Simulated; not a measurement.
**BH (SMILES [BH]): PBE0/def2-TZVPPD**

What is the electronic atomisation energy of BH at PBE0/def2-TZVPPD? 

Program for the calculation: unnamed code.

## Step 1: The system as given

BH: 2 atoms, total charge 0, spin state singlet. As SMILES, `[BH]`. The bond length is the measured one.

Bond lengths: B1–H2 1.232 Å.

## Step 2: A single-point energy at PBE0/def2-TZVPPD

molecule.yaml reads:

```yaml
basis:
  gaussian: {orbitals: def2-TZVPPD.json}
crystal:
  periodic: [false, false, false]
  atoms:
    - {symbol: B, position_ang: [0.000000, 0.000000, 0.000000]}
    - {symbol: H, position_ang: [0.000000, 0.000000, 1.232400]}
hamiltonian: {xc: {name: PBE0}}
accuracy: high
output: {orbitals: {seedname: orbitals}}
```

The basis set def2-TZVPPD is read from a file made from the Basis Set Exchange's data (not shown).

Started as:

```
$ dft run molecule.yaml --threads 1 --pin off --max-ram 3480MiB --events-out events.jsonl --progress --plain --runs-dir runs
```

Standard output:

```text
Warning: RAYON_NUM_THREADS=1 ignored (pool sized by the plan → 1); use --threads N
Functional definition: PBE0
  name "PBE0"
  parameter a = 0.25
  parameter kappa = 0.804
  parameter beta = 0.06672455060314922
  exchange = (1 - a)*pbe_x(kappa = kappa, mu = beta*pi^2/3) + a*exact_x
  correlation = pbe_c(beta = beta)
691 factors; integrals over basis functions are off by at most 3.4e-9 eV
mean field evaluation 1: about -686.8497 eV, gradient 6.8e0 eV
mean field evaluation 2: about -687.0168 eV, gradient 1.5e0 eV
mean field evaluation 4: about -687.0244 eV, gradient 2.6e-1 eV
mean field evaluation 8: about -687.0246 eV, gradient 5.3e-4 eV
mean field -687.02461963 eV, -25.2476890892 hartree, gradient 9.4e-9 eV, S^2 0.000000; 0 other end points of the search recorded, 0 dependent functions left out
reference -687.02462175 eV, -25.2476891674 hartree; 3, 3 occupied and 51, 51 virtual orbitals, 691 factors
Total energy: -687.02462175 eV, -25.2476891674 hartree
```

It took 0.58 s on 1 thread of Arm Neoverse V2, shared host.

## Step 3: The B atom

input.yaml reads:

```yaml
crystal:
  periodic: [false, false, false]
  atoms:
    - {symbol: B, position_ang: [0.000000, 0.000000, 0.000000]}
basis:
  gaussian:
    orbitals: def2-TZVPPD.json
accuracy: high
hamiltonian:
  xc: pbe0
magnetization:
  spin_polarized: true
  initial_magnetization: 1
```

The basis set def2-TZVPPD is read from a file made from the Basis Set Exchange's data (not shown).

Run the same way, it converges to -24.61833 Eh (log not shown).

## Step 4: The H atom at the same level

molecule.yaml reads:

```yaml
crystal:
  periodic: [false, false, false]
  atoms:
    - symbol: H
      position_ang: [0.000000, 0.000000, 0.000000]
basis:
  gaussian:
    orbitals: def2-TZVPPD.json
hamiltonian:
  xc: {name: PBE0}
magnetization:
  spin_polarized: true
  initial_magnetization: 1
accuracy: high
```

The basis set def2-TZVPPD is read from a file made from the Basis Set Exchange's data (not shown).

Started as:

```
$ dft run molecule.yaml --threads 1 --pin off --max-ram 3480MiB --events-out events.jsonl --progress --plain --runs-dir runs
```

Standard output, shortened:

```text
Warning: RAYON_NUM_THREADS=1 ignored (pool sized by the plan → 1); use --threads N
[... 7 set-up lines as earlier in the session ...]
117 factors; integrals over basis functions are off by at most 2.6e-9 eV
mean field evaluation 1: about -13.6328 eV, gradient 2.9e-1 eV
mean field evaluation 2: about -13.6327 eV, gradient 2.9e-1 eV
mean field evaluation 4: about -13.6339 eV, gradient 1.5e-2 eV
mean field evaluation 8: about -13.6339 eV, gradient 7.7e-7 eV
mean field -13.63389015 eV, -0.5010362216 hartree, gradient 3.6e-10 eV, S^2 0.750000; 0 other end points of the search recorded, 0 dependent functions left out
reference -13.63389203 eV, -0.5010362907 hartree; 1, 0 occupied and 16, 17 virtual orbitals, 117 factors
Total energy: -13.63389203 eV, -0.5010362907 hartree
```

Run time: 0.14 s. Hardware: 1 thread of Arm Neoverse V2, shared host.

## Step 5: Outcome

Level: PBE0/def2-TZVPPD.

| quantity | value |
| --- | --- |
| molecule: total energy | -25.24769 Eh |
| molecule: HOMO energy | -6.67 eV |
| molecule: LUMO energy | -2.35 eV |
| molecule: HOMO–LUMO gap | 4.32 eV |
| B atom: total energy | -24.61833 Eh |
| B atom: ⟨S²⟩ | 0.754 |
| H atom: total energy | -0.50104 Eh |
| H atom: ⟨S²⟩ | 0.750 |
| electronic atomisation energy | 3.492 eV |

What this shows: Taking the molecule apart into free atoms costs 3.49 eV (81 kcal/mol), before zero-point energy and without spin-orbit coupling.
